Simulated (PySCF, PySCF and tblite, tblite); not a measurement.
**C5H11Ga: a path driven as a shift of bonds, and NMR exchange**

How fast is a shift of bonds in C5H11Ga (`C=C[CH2][Ga]([CH3])[CH3]`), and when do the exchanging lines merge?

Computed with tblite 0.8.0 (tight binding) and PySCF 2.14.0 (DFT, with response routines of our own); each step states its level. Atoms count from 0 throughout.

## 1. The starting structure

17 atoms, charge 0, multiplicity 1; geometry from: force field or distance geometry start.

Bonds of the start (Å): C0–C1 1.33, C0–H6 1.10, C0–H7 1.09, C1–C2 1.50, C1–H8 1.12, C2–Ga3 1.89, C2–H10 1.12, C2–H9 1.11, C4–H11 1.11, C4–H12 1.10, C4–H13 1.10, C5–H14 1.10, C5–H15 1.13, C5–H16 1.13, Ga3–C4 2.04, Ga3–C5 2.16.

## 2. GFN2-xTB relaxation, start minimum

Job settings and geometry (Å):

```
{"job": {"xc": "GFN2-xTB", "basis": "xTB", "kind": "relax"}, "charge": 0, "multiplicity": 1}
C      2.987100     0.732500    -0.521600
C      2.209800     0.041100     0.305500
C      0.915000    -0.563400    -0.143800
Ga    -0.825000    -0.211100     0.510400
C     -1.816700     1.556900     0.299300
C     -1.975600    -1.600100    -0.684100
H      3.921400     1.143000    -0.113600
H      2.699000     0.906900    -1.553800
H      2.508500    -0.136100     1.367400
H      0.776400    -0.287500    -1.211700
H      0.959500    -1.676800    -0.080500
H     -1.527000     2.003800    -0.673700
H     -2.918400     1.509400     0.299700
H     -1.460100     2.239100     1.081600
H     -1.908900    -1.416200    -1.766900
H     -3.036100    -1.620900    -0.307600
H     -1.515800    -2.608600    -0.465500
```

Launch:

```bash
$ OMP_NUM_THREADS=1 python ens_run.py task.json out
```

The driver reads the study from task.json and runs its stages one after another.

The program printed:

```text
step      E/eV     max force
  0    -473.10969    3.259
  1    -473.39888    2.044
  2    -473.56863    1.063
  3    -473.62645    0.790
  4    -473.67593    0.752
  5    -473.72105    0.695
  6    -473.75847    0.575
  7    -473.77804    0.684
  8    -473.80607    0.497
  9    -473.82372    0.330
 10    -473.84177    0.345
 11    -473.86075    0.411
 12    -473.87934    0.424
 13    -473.89201    0.247
 14    -473.90083    0.227
 15    -473.90974    0.260
 16    -473.92167    0.374
 17    -473.93780    0.415
 18    -473.95702    0.419
 19    -473.97821    0.462
 20    -474.00114    0.436
 21    -474.02362    0.405
 22    -474.04118    0.371
 23    -474.05256    0.227
 24    -474.05913    0.246
 25    -474.06331    0.189
 26    -474.06646    0.145
 27    -474.06829    0.101
 28    -474.06970    0.155
 29    -474.07148    0.122
 30    -474.07503    0.099
 31    -474.07688    0.085
 32    -474.07894    0.097
 33    -474.08018    0.079
 34    -474.08182    0.117
 35    -474.08373    0.142
 36    -474.08596    0.127
 37    -474.08796    0.109
 38    -474.08981    0.118
 39    -474.09189    0.113
 40    -474.09470    0.123
 41    -474.09825    0.170
 42    -474.10199    0.168
 43    -474.10520    0.163
 44    -474.10786    0.168
 45    -474.11054    0.146
 46    -474.11358    0.135
 47    -474.11680    0.122
 48    -474.11983    0.131
 49    -474.12269    0.135
 50    -474.12545    0.130
 51    -474.12816    0.141
 52    -474.13088    0.131
 53    -474.13369    0.123
 54    -474.13568    0.120
 55    -474.13771    0.125
 56    -474.14023    0.121
 57    -474.14257    0.100
 58    -474.14434    0.101
 59    -474.14580    0.126
 60    -474.14696    0.089
 61    -474.14812    0.059
 62    -474.14870    0.057
 63    -474.14926    0.049
 64    -474.14965    0.042
 65    -474.15007    0.047
 66    -474.15049    0.059
 67    -474.15091    0.062
 68    -474.15129    0.045
 69    -474.15161    0.043
 70    -474.15189    0.037
 71    -474.15218    0.057
 72    -474.15250    0.058
 73    -474.15281    0.041
 74    -474.15307    0.032
 75    -474.15329    0.033
 76    -474.15347    0.042
 77    -474.15365    0.040
 78    -474.15390    0.043
 79    -474.15420    0.042
 80    -474.15449    0.034
 81    -474.15471    0.033
 82    -474.15491    0.031
 83    -474.15511    0.027
 84    -474.15530    0.026
 85    -474.15545    0.031
 86    -474.15556    0.031
 87    -474.15570    0.027
 88    -474.15593    0.035
 89    -474.15623    0.041
 90    -474.15656    0.042
 91    -474.15685    0.042
 92    -474.15717    0.050
 93    -474.15761    0.054
 94    -474.15823    0.056
 95    -474.15888    0.055
 96    -474.15942    0.053
 97    -474.15988    0.054
 98    -474.16040    0.052
 99    -474.16090    0.052
100    -474.16124    0.034
101    -474.16140    0.046
102    -474.16151    0.028
103    -474.16159    0.021
104    -474.16166    0.013
105    -474.16168    0.014
106    -474.16170    0.012
107    -474.16173    0.011
108    -474.16177    0.013
109    -474.16183    0.018
110    -474.16192    0.022
111    -474.16202    0.023
112    -474.16214    0.023
113    -474.16228    0.023
114    -474.16242    0.023
115    -474.16253    0.022
116    -474.16263    0.022
117    -474.16271    0.022
118    -474.16282    0.021
119    -474.16295    0.025
120    -474.16309    0.022
121    -474.16322    0.023
122    -474.16332    0.022
123    -474.16340    0.019
124    -474.16345    0.020
125    -474.16348    0.021
126    -474.16351    0.014
127    -474.16353    0.012
128    -474.16355    0.008
129    -474.16355    0.008
130    -474.16356    0.006
131    -474.16357    0.006
132    -474.16358    0.008
133    -474.16358    0.008
134    -474.16359    0.007
135    -474.16360    0.007
136    -474.16361    0.009
137    -474.16363    0.011
138    -474.16364    0.011
139    -474.16366    0.009
140    -474.16368    0.014
141    -474.16370    0.015
142    -474.16373    0.019
143    -474.16376    0.016
144    -474.16380    0.014
145    -474.16385    0.019
146    -474.16394    0.027
147    -474.16407    0.041
148    -474.16425    0.046
149    -474.16448    0.040
150    -474.16479    0.045
151    -474.16495    0.042
152    -474.16516    0.092
153    -474.16550    0.040
154    -474.16573    0.028
155    -474.16618    0.048
156    -474.16638    0.037
157    -474.16673    0.050
158    -474.16696    0.038
159    -474.16712    0.048
160    -474.16731    0.037
161    -474.16762    0.036
162    -474.16770    0.023
163    -474.16781    0.020
164    -474.16790    0.026
165    -474.16797    0.027
166    -474.16809    0.021
167    -474.16815    0.035
168    -474.16825    0.029
169    -474.16833    0.022
170    -474.16841    0.026
171    -474.16845    0.017
172    -474.16849    0.018
173    -474.16853    0.014
174    -474.16857    0.015
175    -474.16860    0.012
176    -474.16862    0.011
177    -474.16865    0.013
178    -474.16867    0.013
179    -474.16870    0.010
180    -474.16872    0.011
181    -474.16873    0.010
182    -474.16874    0.009
183    -474.16875    0.007
184    -474.16876    0.007
185    -474.16877    0.006
186    -474.16877    0.005
187    -474.16877    0.004
188    -474.16878    0.003
189    -474.16878    0.002
```

The energy fell by 1.059 eV, and the atoms moved 0.68 Å (root mean square).

## 3. Relaxed scan, to the middle

Job settings and geometry (Å):

```
{"job": {"xc": "GFN2-xTB", "basis": "xTB", "coordinate": [["d", [3, 2], 1], ["d", [3, 0], -1]], "kind": "drive"}, "charge": 0, "multiplicity": 1}
C      2.597092     1.126016    -0.366223
C      1.995176     0.146357     0.295866
C      1.170511    -0.912816    -0.327100
Ga    -0.835462    -0.343878    -0.265526
C     -1.303332     1.597096     0.180866
C     -2.285873    -1.745790    -0.662374
H      3.173957     1.884268     0.135508
H      2.544845     1.193081    -1.442101
H      2.073485     0.109784     1.378172
H      1.446058    -1.060588    -1.377564
H      1.283570    -1.869494     0.194661
H     -0.696262     2.287998    -0.409770
H     -2.357386     1.812202    -0.013137
H     -1.103236     1.811653     1.234391
H     -2.902728    -1.431473    -1.508982
H     -2.952838    -1.870604     0.195261
H     -1.854576    -2.721781    -0.900993
```

The program printed:

```text
point  coordinate     E/eV
  0     -1.488     -474.16240
  1     -1.326     -474.14668
  2     -1.166     -474.11734
  3     -1.004     -474.09694
  4     -0.843     -474.05965
  5     -0.683     -474.01745
  6     -0.515     -473.94860
  7     -0.351     -473.88679
  8     -0.185     -473.81771
  9     -0.002     -473.77410
```

Hardware: 1 thread of Arm Neoverse V1, shared host.

The highest point is number 9, 9.0 kcal/mol above the first.

## 4. Relaxed scan, from the middle, back

Job settings and geometry (Å):

```
{"job": {"xc": "GFN2-xTB", "basis": "xTB", "coordinate": [["d", [3, 2], 1], ["d", [3, 0], -1]], "kind": "drive"}, "charge": 0, "multiplicity": 1}
C      1.452009     0.408221    -1.237161
C      1.713338     0.000994     0.085002
C      1.139118    -1.162561     0.643909
Ga    -0.503482     0.105041    -0.190553
C     -1.122915     1.650865     0.974952
C     -1.584430    -1.095938    -1.421280
H      1.937041     1.312389    -1.585949
H      1.411547    -0.375613    -1.992114
H      2.096665     0.751567     0.773431
H      1.101679    -2.041276     0.002057
H      1.402035    -1.397473     1.668518
H     -1.344635     2.534562     0.371257
H     -2.031043     1.391535     1.524829
H     -0.349198     1.919642     1.698347
H     -2.021731    -0.516114    -2.237322
H     -2.401530    -1.568478    -0.871340
H     -0.952050    -1.876078    -1.848494
```

The program printed:

```text
point  coordinate     E/eV
  0     -0.177     -473.81631
  1     -0.335     -473.88068
  2     -0.489     -473.94634
  3     -0.640     -473.99642
  4     -0.794     -474.04089
  5     -0.943     -474.06664
  6     -1.099     -474.08852
  7     -1.254     -474.10228
```

## 5. Relaxed scan, from the middle, on

job is that of step 4.

The program printed:

```text
point  coordinate     E/eV
  0      0.172     -473.80796
  1      0.331     -473.87112
  2      0.487     -473.93984
  3      0.639     -473.99227
  4      0.792     -474.03810
  5      0.942     -474.06408
  6      1.099     -474.08857
  7      1.254     -474.10265
```

## 6. Nudged elastic band, leg 1

Job settings and geometry (Å):

```
{"job": {"xc": "GFN2-xTB", "basis": "xTB", "kind": "neb"}, "charge": 0, "multiplicity": 1}
C      2.701176     0.746312    -0.550530
C      2.012796    -0.090286     0.215406
C      1.024867    -1.073477    -0.281976
Ga    -0.880304    -0.227860    -0.204233
C     -1.055638     1.790809     0.078964
C     -2.525622    -1.440767    -0.424098
H      3.399033     1.455302    -0.138577
H      2.599737     0.738200    -1.624956
H      2.143240    -0.054669     1.292642
H      1.227926    -1.344603    -1.324370
H      1.032342    -1.990012     0.318184
H     -0.458015     2.337523    -0.655089
H     -2.093790     2.121855    -0.008351
H     -0.689642     2.076947     1.068869
H     -3.111245    -1.473041     0.499002
H     -2.245549    -2.465782    -0.681824
H     -3.181852    -1.058772    -1.211178
```

The program printed:

```text
image   E - E0 / eV
  0       0.0000
  1       0.0165
  2       0.0417
  3       0.1145
  4       2.0199
  5       0.0669
  6       0.0399
```

The run did not converge, so its numbers are no properties of the molecule.

## 7. Saddle search, leg 1

Job settings and geometry (Å):

```
{"job": {"xc": "GFN2-xTB", "basis": "xTB", "kind": "saddle"}, "charge": 0, "multiplicity": 1}
C      1.455396     0.405793    -1.022931
C      1.716725    -0.001434     0.299232
C      1.142505    -1.164989     0.858139
Ga    -0.500095     0.102613     0.023677
C     -1.119527     1.648437     1.189182
C     -1.581043    -1.098367    -1.207050
H      1.940428     1.309960    -1.371719
H      1.414935    -0.378042    -1.777884
H      2.100052     0.749138     0.987661
H      1.105067    -2.043705     0.216287
H      1.405422    -1.399901     1.882748
H     -1.341248     2.532134     0.585487
H     -2.027656     1.389106     1.739059
H     -0.345810     1.917214     1.912577
H     -2.018344    -0.518543    -2.023092
H     -2.398143    -1.570907    -0.657110
H     -0.948663    -1.878507    -1.634264
```

The program printed:

```text
step      E/eV     max force
  0    -473.77410   0.0480
  1    -473.77448   0.1149
  2    -473.77450   0.0347
  3    -473.77509   0.0287
  4    -473.77451   0.1493
  5    -473.77528   0.0335
  6    -473.77553   0.0085
  7    -473.77562   0.0474
  8    -473.77561   0.0065
  9    -473.77570   0.0168
 10    -473.77578   0.0200
 11    -473.77584   0.0140
 12    -473.77588   0.0124
 13    -473.77590   0.0071
 14    -473.77591   0.0062
 15    -473.77591   0.0017
lowest wavenumbers (cm-1): -197.6 53.6 80.2 110.7 122.1 138.9
```

Point group Cs; 1 imaginary mode, 198i cm⁻¹, carried by Ga3, C2, C0, C1. It was not shown to link both ends.

## 8. DFT refinement, start: PBE0-D3(BJ)/def2-SVP

Job settings and geometry (Å):

```
{"job": {"xc": "PBE0", "basis": "def2-SVP", "kind": "refine"}, "charge": 0, "multiplicity": 1}
C      2.597092     1.126016    -0.366223
C      1.995176     0.146357     0.295866
C      1.170511    -0.912816    -0.327100
Ga    -0.835462    -0.343878    -0.265526
C     -1.303332     1.597096     0.180866
C     -2.285873    -1.745790    -0.662374
H      3.173957     1.884268     0.135508
H      2.544845     1.193081    -1.442101
H      2.073485     0.109784     1.378172
H      1.446058    -1.060588    -1.377564
H      1.283570    -1.869494     0.194661
H     -0.696262     2.287998    -0.409770
H     -2.357386     1.812202    -0.013137
H     -1.103236     1.811653     1.234391
H     -2.902728    -1.431473    -1.508982
H     -2.952838    -1.870604     0.195261
H     -1.854576    -2.721781    -0.900993
```

The program printed:

```text
step      E/eV     max force
  0    -57718.12457   1.0947
  1    -57718.28011   0.3327
  2    -57718.29723   0.1862
  3    -57718.29935   0.2051
  4    -57718.29996   0.2682
  5    -57718.29476   0.4013
  6    -57718.30195   0.0818
  7    -57718.30251   0.0789
  8    -57718.30027   0.1718
  9    -57718.30306   0.0555
 10    -57718.30353   0.0531
 11    -57718.30425   0.0673
 12    -57718.30482   0.0558
 13    -57718.30485   0.1088
 14    -57718.30412   0.1204
 15    -57718.30574   0.0600
 16    -57718.30579   0.0564
 17    -57718.30617   0.0399
 18    -57718.30612   0.1063
 19    -57718.30648   0.0162
 20    -57718.30567   0.1585
 21    -57718.30662   0.0355
 22    -57718.30649   0.0658
 23    -57718.30682   0.0148
```

It took 6.5 min on 1 thread of Arm Neoverse V1, shared host; peak memory 0.73 GiB.

Relaxing gained 0.182 eV and moved the atoms by 0.35 Å on average (rms).

**DFT refinement, saddle of leg 1: PBE0-D3(BJ)/def2-SVP**

Job settings and geometry (Å):

```
{"job": {"xc": "PBE0", "basis": "def2-SVP", "kind": "refine"}, "charge": 0, "multiplicity": 1}
C      1.480305     0.400297    -1.003158
C      1.714211    -0.020683     0.322386
C      1.109790    -1.172455     0.867328
Ga    -0.497294     0.119060     0.001495
C     -1.115892     1.658646     1.173917
C     -1.577113    -1.085969    -1.226160
H      1.988883     1.297648    -1.335194
H      1.446798    -0.376977    -1.764764
H      2.104154     0.717417     1.020223
H      1.053171    -2.047386     0.221890
H      1.348865    -1.418482     1.895165
H     -1.580564     2.447855     0.577548
H     -1.852675     1.324733     1.908821
H     -0.267868     2.090214     1.711332
H     -2.077558    -0.496721    -1.997930
H     -2.346183    -1.617777    -0.661364
H     -0.931032    -1.819420    -1.711534
```

The program printed:

```text
step      E/eV     max force
  0    -57718.05154   0.9723
  1    -57718.21208   0.1866
  2    -57718.21941   0.1797
  3    -57718.22077   0.1921
  4    -57718.21946   0.2014
  5    -57718.22182   0.1364
  6    -57718.22178   0.1216
  7    -57718.22186   0.1205
  8    -57718.22184   0.1142
  9    -57718.22229   0.0734
 10    -57718.22159   0.0921
 11    -57718.22239   0.0423
 12    -57718.22242   0.0364
 13    -57718.22244   0.0231
 14    -57718.22246   0.0224
 15    -57718.22244   0.0279
 16    -57718.22245   0.0293
 17    -57718.22247   0.0261
 18    -57718.22247   0.0101
```

It took 5.2 min on 1 thread of Arm Neoverse V1, shared host; peak memory 0.73 GiB.

The energy fell by 0.171 eV, and the atoms moved 0.08 Å (root mean square).

## 9. DFT refinement, end: PBE0-D3(BJ)/def2-SVP

Job settings and geometry (Å):

```
{"job": {"xc": "PBE0", "basis": "def2-SVP", "kind": "refine"}, "charge": 0, "multiplicity": 1}
C      1.310515     0.175444    -0.868178
C      1.910282    -0.270784     0.414880
C      2.292962    -1.510897     0.683354
Ga    -0.740032     0.408074    -0.586146
C     -1.408356     1.891082     0.662561
C     -2.068400    -0.856790    -1.504492
H      1.738439     1.139149    -1.168965
H      1.495009    -0.557204    -1.661197
H      2.019343     0.497512     1.175237
H      2.207412    -2.299226    -0.048033
H      2.707719    -1.786561     1.638231
H     -1.463155     2.851840     0.142488
H     -2.407846     1.664226     1.043369
H     -0.738469     2.019758     1.516949
H     -2.872191    -0.292520    -1.985039
H     -2.530341    -1.520875    -0.768472
H     -1.584683    -1.478595    -2.261840
```

The program printed:

```text
step      E/eV     max force
  0    -57718.14878   1.1001
  1    -57718.27022   0.4804
  2    -57718.30867   0.2487
  3    -57718.31827   0.1942
  4    -57718.32325   0.1146
  5    -57718.32458   0.2810
  6    -57718.32651   0.3621
  7    -57718.23538   2.0664
  8    -57718.32916   0.2927
  9    -57718.33127   0.1292
 10    -57718.33352   0.0811
 11    -57718.33369   0.3227
 12    -57718.33658   0.2066
 13    -57718.31120   1.0422
 14    -57718.33606   0.2297
 15    -57718.33892   0.0847
 16    -57718.33908   0.1113
 17    -57718.34016   0.1114
 18    -57718.34040   0.0484
 19    -57718.34130   0.0415
 20    -57718.34115   0.1469
 21    -57718.34193   0.0250
 22    -57718.34211   0.0401
 23    -57718.34233   0.0461
 24    -57718.34245   0.0487
```

It took 6.8 min on 1 thread of Arm Neoverse V1, shared host; peak memory 0.72 GiB.

Diagnosis: The run ended before it met its thresholds. Numbers from the part that failed are no properties of the molecule.

## 10. Shieldings, start: revPBE/pcSseg-1

Job settings and geometry (Å):

```
{"job": {"kind": "nmr", "xc": "revPBE", "basis": "pcSseg-1", "pop": false}, "charge": 0, "multiplicity": 1}
C      2.597092     1.126016    -0.366223
C      1.995176     0.146357     0.295866
C      1.170511    -0.912816    -0.327100
Ga    -0.835462    -0.343878    -0.265526
C     -1.303332     1.597096     0.180866
C     -2.285873    -1.745790    -0.662374
H      3.173957     1.884268     0.135508
H      2.544845     1.193081    -1.442101
H      2.073485     0.109784     1.378172
H      1.446058    -1.060588    -1.377564
H      1.283570    -1.869494     0.194661
H     -0.696262     2.287998    -0.409770
H     -2.357386     1.812202    -0.013137
H     -1.103236     1.811653     1.234391
H     -2.902728    -1.431473    -1.508982
H     -2.952838    -1.870604     0.195261
H     -1.854576    -2.721781    -0.900993
```

The program printed:

```text
coarse grid: 60512 points
cycle   1  E = -2121.2779562897  dE = -3.657e-01  |g| = 1.485e+00  |ddm| = 3.754e+00
cycle   2  E = -2120.7970994196  dE =  4.809e-01  |g| = 2.196e+00  |ddm| = 2.519e+00
cycle   3  E = -2121.5597749797  dE = -7.627e-01  |g| = 1.421e-01  |ddm| = 1.832e+00
cycle   4  E = -2121.5614647414  dE = -1.690e-03  |g| = 1.025e-01  |ddm| = 2.640e-01
cycle   5  E = -2121.5642979614  dE = -2.833e-03  |g| = 3.752e-02  |ddm| = 1.239e-01
cycle   6  E = -2121.5646674699  dE = -3.695e-04  |g| = 7.482e-03  |ddm| = 3.715e-02
cycle   7  E = -2121.5646801419  dE = -1.267e-05  |g| = 2.540e-03  |ddm| = 8.281e-03
cycle   8  E = -2121.5646818068  dE = -1.665e-06  |g| = 7.672e-04  |ddm| = 3.138e-03
final grid: 128424 points
cycle   9  E = -2121.5647273280  dE =  2.730e-07  |g| = 1.397e-03  |ddm| = 2.732e-03
cycle  10  E = -2121.5647259704  dE =  1.358e-06  |g| = 2.603e-03  |ddm| = 3.860e-03
cycle  11  E = -2121.5647278480  dE = -1.878e-06  |g| = 2.270e-04  |ddm| = 2.589e-03
cycle  12  E = -2121.5647278601  dE = -1.210e-08  |g| = 4.008e-05  |ddm| = 1.985e-04
cycle  13  E = -2121.5647278605  dE = -4.143e-10  |g| = 1.116e-05  |ddm| = 4.427e-05
converged SCF energy = -2121.5647278605

GIAO shielding tensors (ppm)
atom      isotropic    diamagn.    paramagn.     s11        s22        s33       span
  0 C       72.750     253.233    -180.483    -30.551     96.397    152.403    182.955
  1 C       39.121     255.909    -216.788    -78.447     39.013    156.796    235.242
  2 C      140.993     253.645    -112.652    121.295    136.858    164.826     43.532
  3 Ga     970.096    2639.661   -1669.565    783.920    914.924   1211.443    427.522
  4 C      178.940     252.696     -73.757    155.856    187.929    193.033     37.177
  5 C      175.673     251.861     -76.188    156.383    180.478    190.160     33.777
  6 H       26.773      29.847      -3.074     23.509     26.275     30.535      7.025
  7 H       26.700      32.479      -5.779     22.954     26.489     30.657      7.702
  8 H       25.372      32.528      -7.156     22.695     25.442     27.978      5.283
  9 H       29.451      32.535      -3.084     25.811     29.261     33.282      7.471
 10 H       29.306      31.856      -2.551     25.589     29.017     33.311      7.722
 11 H       30.859      32.123      -1.264     25.895     29.558     37.124     11.228
 12 H       31.088      30.280       0.807     26.740     29.061     37.462     10.723
 13 H       31.515      31.793      -0.278     27.162     28.910     38.471     11.309
 14 H       31.260      29.788       1.472     27.255     28.585     37.941     10.686
 15 H       31.253      30.063       1.190     27.288     28.530     37.942     10.654
 16 H       30.942      30.769       0.174     26.499     29.244     37.084     10.585
```

It took 33 s on 1 thread of Arm Neoverse V1, shared host; peak memory 0.76 GiB.

In short: HOMO -5.21 eV, LUMO -1.61 eV; dipole 0.88 D.

(Continued in part 2 of 2.)
